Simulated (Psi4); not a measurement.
**One shape, several levels: CH5BN2 (SMILES NC1BN1)**

Aim: a comparison of 4 runs (BHLYP/cc-pVDZ, M06-L/cc-pVDZ, PBE/cc-pVDZ, revPBE/cc-pVDZ) of CH5BN2. 

The calculation is run with Psi4 1.11.

1 further run of the same task is left out (it didn't finish).

### Step 1. The system as given

The species is CH5BN2 (9 atoms), meant as a singlet with charge 0. SMILES: `NC1BN1`. The N1–H6 distance was set to 1.313 Å, away from the relaxed value.

Bond lengths: N1–C2 1.431 Å, C2–B3 1.561 Å, C2–N4 1.467 Å, B3–N4 1.341 Å, N1–H5 1.010 Å, C2–H7 1.092 Å, B3–H8 1.184 Å, N4–H9 1.004 Å. Some angles: N1–C2–B3 121.1°, N1–C2–N4 117.3°, B3–C2–N4 52.5°, C2–B3–N4 60.2°, C2–N4–B3 67.4°, N1–C2–H7 115.1°, B3–C2–H7 121.0°, N4–C2–H7 113.6°, C2–N1–H5 112.4°, C2–B3–H8 154.8°. A long bond or contact: N1–H6 1.313 Å.

### Step 2. A single-point energy at BHLYP/cc-pVDZ (run 1)

File ch5bn2.dat:

```
memory 1600 mb

molecule geom {
  0 1
  N      0.68548303     1.88960896    -1.06780675
  C     -0.27279708    -0.51336678    -0.27733432
  B      1.53264726    -2.62400189     0.71571676
  N      0.16883191    -1.25546223     2.35656596
  H      1.89698645     1.74410005    -2.53499012
  H     -1.11474944     3.48200936    -1.68639159
  H     -2.16668061    -0.96690105    -0.95839161
  H      3.08789186    -4.22063149     0.51068148
  H     -0.32684325    -0.56249966     4.05127234
  units bohr
  symmetry c1
}

set globals {
  basis                cc-pVDZ
  puream               true
  e_convergence        1e-09
  d_convergence        1e-08
  scf_type             pk
  dft_radial_points    99
  dft_spherical_points 590
}

E, wfn = energy("bhhlyp", return_wfn=True)
oeprop(wfn, "DIPOLE", "WIBERG_LOWDIN_INDICES", "LOWDIN_CHARGES")
print_variables()
```

Launch:

```
psi4 -n 1 ch5bn2.dat ch5bn2.out
```

ch5bn2.out:

```text
[...]
  Running in c1 symmetry.
[...]
  Nuclear repulsion =  108.231898842404320
[...]
  Multiplicity = 1
[...]
  Nalpha       = 15
  Nbeta        = 15
[...]
    Number of basis functions: 81
[...]
   @RKS iter   1:  -175.04446232627410   -3.56211e-01   8.54512e-03 ADIIS/DIIS
[...]
   @RKS iter  12:  -175.28930664228483   -6.82121e-12   4.72515e-09 DIIS
[...]
    Orbital Energies [Eh]
    ---------------------
    Doubly Occupied:
       1A    -14.804321     2A    -14.801899     3A    -10.628077
       4A     -7.088238     5A     -1.051681     6A     -0.942777
       7A     -0.717689     8A     -0.623653     9A     -0.527864
      10A     -0.507991    11A     -0.491103    12A     -0.422978
      13A     -0.339999    14A     -0.321424    15A     -0.290408
[...]
  @RKS Final Energy:  -175.28930664228483
   => Energetics <=
    Nuclear Repulsion Energy =            108.2318988424043198
    One-Electron Energy =                -450.5464308205305315
    Two-Electron Energy =                 180.0537304575775579
    DFT Exchange-Correlation Energy =     -13.0285051217361900
    Empirical Dispersion Energy =           0.0000000000000000
    VV10 Nonlocal Energy =                  0.0000000000000000
    Total Energy =                       -175.2893066422848278
[...]
 Multipole Moments:
 ------------------------------------------------------------------------------------
     Multipole            Electronic (a.u.)      Nuclear  (a.u.)        Total (a.u.)
 ------------------------------------------------------------------------------------
 L = 1.  Multiply by 2.5417464519 to convert [e a0] to [Debye]
 Dipole X            :          0.6915110           -1.0403018           -0.3487908
 Dipole Y            :         -1.8651075            2.0028573            0.1377498
 Dipole Z            :          1.3994773           -1.4430373           -0.0435600
 Magnitude           :                                                    0.3775282
[...]
```

It took 20 s on 1 thread of Intel Xeon Platinum 8375C at 2.90GHz (Ice Lake), shared host; peak memory 0.89 GiB.

### Step 3. Energy and forces at M06-L/cc-pVDZ (run 2)

File input.json:

```json
{
 "schema_name": "qcschema_input",
 "schema_version": 1,
 "molecule": {
  "schema_name": "qcschema_molecule",
  "schema_version": 2,
  "symbols": ["N", "C", "B", "N", "H", "H", "H", "H", "H"],
  "geometry": [0.68548303, 1.88960896, -1.06780675, -0.27279708, -0.51336678, -0.27733432, 1.53264726, -2.62400189, 0.71571676, 0.16883191, -1.25546223, 2.35656596, 1.89698645, 1.74410005, -2.53499012, -1.11474944, 3.48200936, -1.68639159, -2.16668061, -0.96690105, -0.95839161, 3.08789186, -4.22063149, 0.51068148, -0.32684325, -0.56249966, 4.05127234],
  "molecular_charge": 0,
  "molecular_multiplicity": 1,
  "fix_symmetry": "c1",
  "fix_com": true,
  "fix_orientation": true
 },
 "driver": "gradient",
 "model": {
  "method": "m06-l",
  "basis": "cc-pVDZ"
 },
 "keywords": {
  "reference": "rks",
  "puream": true,
  "e_convergence": 1e-09,
  "d_convergence": 1e-08,
  "scf_type": "pk",
  "dft_radial_points": 99,
  "dft_spherical_points": 590,
  "scf_properties": ["MULLIKEN_CHARGES", "LOWDIN_CHARGES", "MAYER_INDICES"]
 }
}
```

Launch:

```
psi4 --qcschema input.json -n 1 --memory 1600MB
```

stdout, shortened:

```text
[...]
  Running in c1 symmetry.
[...]
  Nuclear repulsion =  108.231898842404320
[...]
  Multiplicity = 1
[...]
  Nalpha       = 15
  Nbeta        = 15
[...]
    Number of basis functions: 81
[...]
   @RKS iter   1:  -174.96573072866647   -8.90005e-02   1.10356e-02 ADIIS/DIIS
[...]
   @RKS iter  12:  -175.38332640666556   -1.20224e-11   9.75436e-09 DIIS
[...]
  @RKS Final Energy:  -175.38332640666556
   => Energetics <=
    Nuclear Repulsion Energy =            108.2318988424043198
    One-Electron Energy =                -450.6072721329879300
    Two-Electron Energy =                 192.1403391236483458
    DFT Exchange-Correlation Energy =     -25.1482922397302566
    Empirical Dispersion Energy =           0.0000000000000000
    VV10 Nonlocal Energy =                  0.0000000000000000
    Total Energy =                       -175.3833264066655602
[...]
 Multipole Moments:
[...]
  Mulliken Charges: (a.u.)
   Center  Symbol    Alpha    Beta     Spin     Total
       1     N     3.67622  3.67622  0.00000 -0.35244
       2     C     2.95800  2.95800  0.00000  0.08400
       3     B     2.47837  2.47837  0.00000  0.04325
       4     N     3.53446  3.53446  0.00000 -0.06892
       5     H     0.43857  0.43857  0.00000  0.12287
       6     H     0.43546  0.43546  0.00000  0.12908
       7     H     0.49017  0.49017  0.00000  0.01966
       8     H     0.54211  0.54211  0.00000 -0.08422
       9     H     0.44664  0.44664  0.00000  0.10672
   Total alpha = 15.00000, Total beta = 15.00000, Total charge = -0.00000
[...]
  -Total Gradient:
     Atom            X                  Y                   Z
    ------   -----------------  -----------------  -----------------
       1        0.067756281539    -0.065510592368     0.003444802653
       2        0.001135220473    -0.001807836245     0.007056712428
       3       -0.002969774370     0.000784565773     0.004244834344
       4        0.000046202003    -0.000586428364    -0.000845753742
       5        0.002610277115    -0.002612184552     0.011875321212
       6       -0.076004785822     0.069116041823    -0.020178637114
       7        0.005415595732     0.002940440753     0.001248521291
       8       -0.000464801236     0.000410853742     0.000026651231
       9        0.002428812494    -0.002714198192    -0.006804320448
[...]
```

Wall time 52 s (1 thread of Intel Xeon Platinum 8375C at 2.90GHz (Ice Lake), shared host); peak memory 1 GiB.

Run 3 isn't shown in full; the table further down has it.

### Step 4. A single-point energy at revPBE/cc-pVDZ (run 4)

File input.dat:

```
memory 1.6 GB

molecule system {
  0 1
  N
  C 1 1.431465
  B 2 1.560899 1 121.14361
  N 3 1.341366 2 60.15119 1 102.25478
  H 1 1.009819 2 112.44766 4 121.88666
  H 1 1.3133 5 108.53043 2 -125.36534
  H 2 1.091739 1 115.08833 5 -100.3457
  H 3 1.184465 4 144.91064 2 176.40044
  H 4 1.003753 3 156.37523 8 11.59516
  symmetry c1
  no_reorient
  no_com
}

set {
  basis                cc-pVDZ
  puream               true
  e_convergence        1e-09
  d_convergence        1e-08
  scf_type             pk
  dft_radial_points    99
  dft_spherical_points 590
}

result = energy('revpbe')
```

Launch:

```
psi4 -i input.dat -o output.dat -n 1
```

output.dat:

```text
[...]
  Running in c1 symmetry.
[...]
  Nuclear repulsion =  108.231887127940553
[...]
  Multiplicity = 1
[...]
  Nalpha       = 15
  Nbeta        = 15
[...]
    Number of basis functions: 81
[...]
   @RKS iter   1:  -174.87006811883293    6.69299e-02   1.19079e-02 DIIS/ADIIS
[...]
   @RKS iter  13:  -175.35368020302946   -8.52651e-13   1.22897e-09 DIIS
[...]
    Orbital Energies [Eh]
    ---------------------
    Doubly Occupied:
       1A    -14.011237     2A    -14.001988     3A     -9.940118
       4A     -6.516461     5A     -0.851090     6A     -0.753266
       7A     -0.572006     8A     -0.486086     9A     -0.407969
      10A     -0.386927    11A     -0.378664    12A     -0.312790
      13A     -0.246162    14A     -0.227103    15A     -0.182671
[...]
  @RKS Final Energy:  -175.35368020302946
   => Energetics <=
    Nuclear Repulsion Energy =            108.2318871279405528
    One-Electron Energy =                -450.5112556061617397
    Two-Electron Energy =                 192.0125611429635910
    DFT Exchange-Correlation Energy =     -25.0868728677718913
    Empirical Dispersion Energy =           0.0000000000000000
    VV10 Nonlocal Energy =                  0.0000000000000000
    Total Energy =                       -175.3536802030294552
[...]
 Multipole Moments:
 ------------------------------------------------------------------------------------
     Multipole            Electronic (a.u.)      Nuclear  (a.u.)        Total (a.u.)
 ------------------------------------------------------------------------------------
 L = 1.  Multiply by 2.5417464519 to convert [e a0] to [Debye]
 Dipole X            :          0.6697173           -0.5371189            0.1325985
 Dipole Y            :         -1.4846273            1.8788523            0.3942250
 Dipole Z            :          1.7776539           -1.8323315           -0.0546776
 Magnitude           :                                                    0.4195061
[...]
```

It took 24 s on 1 thread of Intel Xeon Platinum 8375C at 2.90GHz (Ice Lake), shared host; peak memory 0.89 GiB.

### Step 5. All runs side by side

| run | level | task | properties | energy (Eh) | dipole moment (D) | HOMO energy (eV) | LUMO energy (eV) | wall time |
| --- | --- | --- | --- | --- | --- | --- | --- | --- |
| 1 | BHLYP/cc-pVDZ | energy | (dipole, wiberg, lowdin) | -175.289307 | 0.96 | -7.90 | 1.34 | 20 s |
| 2 | M06-L/cc-pVDZ | gradient | (mulliken, lowdin, mayer) | -175.383326 | 1.06 | -5.27 | -0.20 | 52 s |
| 3 | PBE/cc-pVDZ | gradient | – | -175.175476 | 1.11 | -5.00 | -0.70 | 31 s |
| 4 | revPBE/cc-pVDZ | energy | – | -175.353680 | 1.07 | -4.97 | -0.63 | 24 s |

### Step 6. Outcome

| quantity | value |
| --- | --- |
| run 4: total energy | -175.35368 Eh |
| run 4: dipole moment | 1.07 D |
| run 4: HOMO energy | -4.97 eV |
| run 4: LUMO energy | -0.63 eV |
| run 4: HOMO–LUMO gap | 4.34 eV |

The dipole moment (its size) runs from 0.96 D (BHLYP/cc-pVDZ) to 1.11 D (PBE/cc-pVDZ). The HOMO–LUMO gap runs from 4.30 eV (PBE/cc-pVDZ) to 9.25 eV (BHLYP/cc-pVDZ). Totals of different functionals can't be ranked against each other. All runs together took 2.1 min, the longest 52 s.
